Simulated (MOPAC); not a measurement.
# C7H8O (o-cresol): PM6-D3H4

Aim: the vertical ionisation energy of C7H8O (o-cresol) at PM6-D3H4, from 2 runs. 

The calculation is run with MOPAC 23.2.5.

11 further runs of the same task are left out: 11 set aside as unsound or not needed.

## 1. The structure to begin with

C7H8O has 16 atoms, charge 0, and is taken as a singlet. SMILES: `Cc1ccccc1O`. The shape was relaxed beforehand at PM6-D3H4. This is one conformer, not always the lowest.

Bond lengths: C1–C2 1.492 Å, C2–C3 1.395 Å, C3–C4 1.404 Å, C4–C5 1.394 Å, C5–C6 1.401 Å, C2–C7 1.418 Å, C6–C7 1.397 Å, C7–O8 1.379 Å, C1–H9 1.118 Å, C1–H10 1.111 Å, C1–H11 1.118 Å, C3–H12 1.090 Å, C4–H13 1.088 Å, C5–H14 1.089 Å, C6–H15 1.085 Å, O8–H16 0.986 Å. Some angles: C1–C2–C3 122.8°, C1–C2–C7 119.9°, C3–C2–C7 117.3°, C2–C3–C4 121.0°, C3–C4–C5 120.4°, C4–C5–C6 120.3°, C5–C6–C7 118.4°, C2–C7–C6 122.6°, C2–C7–O8 115.1°, C6–C7–O8 122.3°.

## 2. The harmonic vibrations at PM6-D3H4

c7h8o.mop reads:

```
pm6-d3h4 thermo(200,600,200) singlet force aux(precision=6) threads=1
PM6-D3H4 frequencies
Cc1ccccc1O
C      1.103502 +1    -1.879954 +1     0.393511 +1
C      0.499751 +1    -0.560554 +1     0.044598 +1
C      1.176152 +1     0.406063 +1    -0.700534 +1
C      0.571863 +1     1.635120 +1    -1.007648 +1
C     -0.722335 +1     1.913124 +1    -0.570966 +1
C     -1.434058 +1     0.968165 +1     0.179117 +1
C     -0.815219 +1    -0.249185 +1     0.474211 +1
O     -1.441183 +1    -1.236303 +1     1.205860 +1
H      1.122949 +1    -1.994187 +1     1.505416 +1
H      2.137415 +1    -1.976959 +1    -0.002408 +1
H      0.469635 +1    -2.698406 +1    -0.028384 +1
H      2.188651 +1     0.206767 +1    -1.050961 +1
H      1.121273 +1     2.371446 +1    -1.590529 +1
H     -1.188629 +1     2.868028 +1    -0.811040 +1
H     -2.441427 +1     1.185097 +1     0.518326 +1
H     -2.351049 +1    -0.972452 +1     1.479816 +1
```

Started as:

```
mopac c7h8o.mop
```

c7h8o.out:

```text
MOPAC v23.2.5
PM6-D3H4 CALCULATION RESULTS
[...]
           Empirical Formula: C7 H8 O  =    16 atoms
      MOLECULAR POINT GROUP   :   Cs
[...]
 DIPOLE           X         Y         Z       TOTAL
 POINT-CHG.     0.573     0.256     0.003     0.628
 HYBRID         0.060    -0.659     0.001     0.662
 SUM            0.633    -0.403     0.004     0.750
          GRADIENT NORM =   0.11973
[...]
         ENERGY IS NOT MEANINGFULL. ZERO POINT ENERGY PRINTED
[...]
 FREQUENCY          -157.66         C  1 -- H 11         +33.7% (-99.9%)      0.2%
[...]
 FREQUENCY           145.60         C  1 -- C  2         +19.7% (272.0%)      0.0%
[...]
 FREQUENCY          2752.86         C  3 -- H 12         +51.6% ( 72.6%)    100.0%
[...]
 FREQUENCY          2764.32         C  4 -- H 13         +49.3% ( 70.9%)    100.0%
[...]
 FREQUENCY          2772.71         C  6 -- H 15         +51.3% ( 72.3%)    100.0%
[...]
 FREQUENCY          2850.15         C  1 -- H 10         +35.3% ( 55.9%)     97.9%
[...]
   TEMP. (K)   PARTITION FUNCTION   H.O.F.    ENTHALPY  HEAT CAPACITY ENTROPY
                                   KCAL/MOL   CAL/MOLE    CAL/K/MOL  CAL/K/MOL
 298.00  VIB.     0.1937D+02                  2876.5240    22.4688    15.5421
         ROT.     0.2821D+06                   888.2803     2.9808    27.9202
         INT.     0.5464D+07                  3764.8043    25.4496    43.4624
         TRA.     0.1087D+28                  1480.4672     4.9680    39.9490
         TOT.                      -25.360    5245.2715    30.4177    83.4114
 200.00  VIB.     0.4351D+01                  1107.5985    13.7019     8.4601
         ROT.     0.1551D+06                   596.1613     2.9808    26.7316
[...]
           FORCE CONSTANT IN CARTESIAN COORDINATES (Millidynes/A)
    ATOM   CHEMICAL       X               Y               Z
   NUMBER   SYMBOL  FORCE CONSTANT  FORCE CONSTANT  FORCE CONSTANT
      1       C        7.516803        6.465230        5.886899
      2       C       10.973752       10.244974        2.393565
      3       C       10.013860        9.710385        2.198984
      4       C        9.867129        9.853187        2.166756
      5       C        9.527923       10.333952        2.216966
      6       C       10.143459        9.799950        2.078968
      7       C       10.914697       10.287581        2.061508
      8       O        4.234321        6.708135        0.301697
      9       H        1.113051        1.414769        2.921686
     10       H        1.261027        3.697736        0.604199
[...]
 * JOB ENDED NORMALLY *
[...]
```

Wall time 0.65 s (1 thread of AMD EPYC 7R43 (Zen 3), shared host).

## 3. The doublet cation: the energy at PM6-D3H4

input.mop reads:

```
DISP 1SCF CHARGE=1 PM6-D3H4 AUX(PRECISION=6) T=10M THREADS=1


C      1.103502 +1    -1.879954 +1     0.393511 +1
C      0.499751 +1    -0.560554 +1     0.044598 +1
C      1.176152 +1     0.406063 +1    -0.700534 +1
C      0.571863 +1     1.635120 +1    -1.007648 +1
C     -0.722335 +1     1.913124 +1    -0.570966 +1
C     -1.434058 +1     0.968165 +1     0.179117 +1
C     -0.815219 +1    -0.249185 +1     0.474211 +1
O     -1.441183 +1    -1.236303 +1     1.205860 +1
H      1.122949 +1    -1.994187 +1     1.505416 +1
H      2.137415 +1    -1.976959 +1    -0.002408 +1
H      0.469635 +1    -2.698406 +1    -0.028384 +1
H      2.188651 +1     0.206767 +1    -1.050961 +1
H      1.121273 +1     2.371446 +1    -1.590529 +1
H     -1.188629 +1     2.868028 +1    -0.811040 +1
H     -2.441427 +1     1.185097 +1     0.518326 +1
H     -2.351049 +1    -0.972452 +1     1.479816 +1
```

Started as:

```
mopac input.mop
```

input.out, cut to the lines that bear on the results:

```text
MOPAC v23.2.5
PM6-D3H4 CALCULATION RESULTS
[...]
           Empirical Formula: C7 H8 O  =    16 atoms
      MOLECULAR POINT GROUP   :   Cs
[...]
     SCF FIELD WAS ACHIEVED
[...]
                              SUM =        168.50631 KCAL/MOL = FINAL HEAT OF FORMATION
          TOTAL ENERGY            =      -1248.88367 EV
          ELECTRONIC ENERGY       =      -5605.12280 EV
          CORE-CORE REPULSION     =       4356.23912 EV
          COSMO AREA              =        147.34 SQUARE ANGSTROMS
          COSMO VOLUME            =        140.68 CUBIC ANGSTROMS
          IONIZATION POTENTIAL    =         15.004532 EV
          ALPHA SOMO LUMO (EV)    =        -15.005 -5.766
          BETA  SOMO LUMO (EV)    =        -15.215 -7.959
          NO. OF ALPHA ELECTRONS  =         21
          NO. OF BETA  ELECTRONS  =         20
          MOLECULAR WEIGHT        =        108.1396         POINT GROUP:  Cs
[...]
                             CARTESIAN COORDINATES
   1    C        1.103502000    -1.879954000     0.393511000
[...]
              NET ATOMIC CHARGES AND DIPOLE CONTRIBUTIONS
  ATOM NO.   TYPE          CHARGE      No. of ELECS.   s-Pop       p-Pop
    1          C          -0.498153        4.4982     1.09579     3.40236
    2          C           0.151296        3.8487     1.11257     2.73613
    3          C          -0.209694        4.2097     1.11859     3.09111
    4          C           0.002925        3.9971     1.12965     2.86742
    5          C          -0.006380        4.0064     1.12189     2.88449
    6          C          -0.288898        4.2889     1.12018     3.16872
    7          C           0.308158        3.6918     1.11846     2.57339
    8          O          -0.251639        6.2516     1.82428     4.42736
    9          H           0.214125        0.7859     0.78587
   10          H           0.206054        0.7939     0.79395
   11          H           0.214350        0.7856     0.78565
   12          H           0.212022        0.7880     0.78798
[...]
 DIPOLE           X         Y         Z       TOTAL
 POINT-CHG.    -0.568     1.123    -0.279     1.289
 HYBRID        -0.675    -0.100     0.341     0.763
 SUM           -1.243     1.023     0.062     1.611
[...]
                    (S**2)  =    0.841628
[...]
 * JOB ENDED NORMALLY *
[...]
```

Run time: 0.1 s. Hardware: 1 thread of AMD EPYC 7R43 (Zen 3), shared host.

## 4. Outcome

At PM6-D3H4:

| quantity | value |
| --- | --- |
| run 2, PM6-D3H4: heat of formation | -25.4 kcal/mol |
| run 2, PM6-D3H4: lowest harmonic wavenumber | 158i cm⁻¹ (imaginary) |
| run 2, PM6-D3H4: highest harmonic wavenumber | 2850 cm⁻¹ |
| doublet cation: total energy | -45.89563 Eh |
| doublet cation: HOMO energy (over α and β) | -15.01 eV |
| doublet cation: LUMO energy (over α and β) | -7.96 eV |
| doublet cation: dispersion energy | -7.71 kJ/mol |
| doublet cation: heat of formation | 168.5 kcal/mol |
| doublet cation: ⟨S²⟩ | 0.842 |
| vertical ionisation energy (to the doublet cation) | 8.407 eV |

**Reading.** Removing an electron at fixed nuclei costs 8.41 eV (194 kcal/mol). 1 mode is imaginary (lowest 158i cm⁻¹): a first-order saddle point.
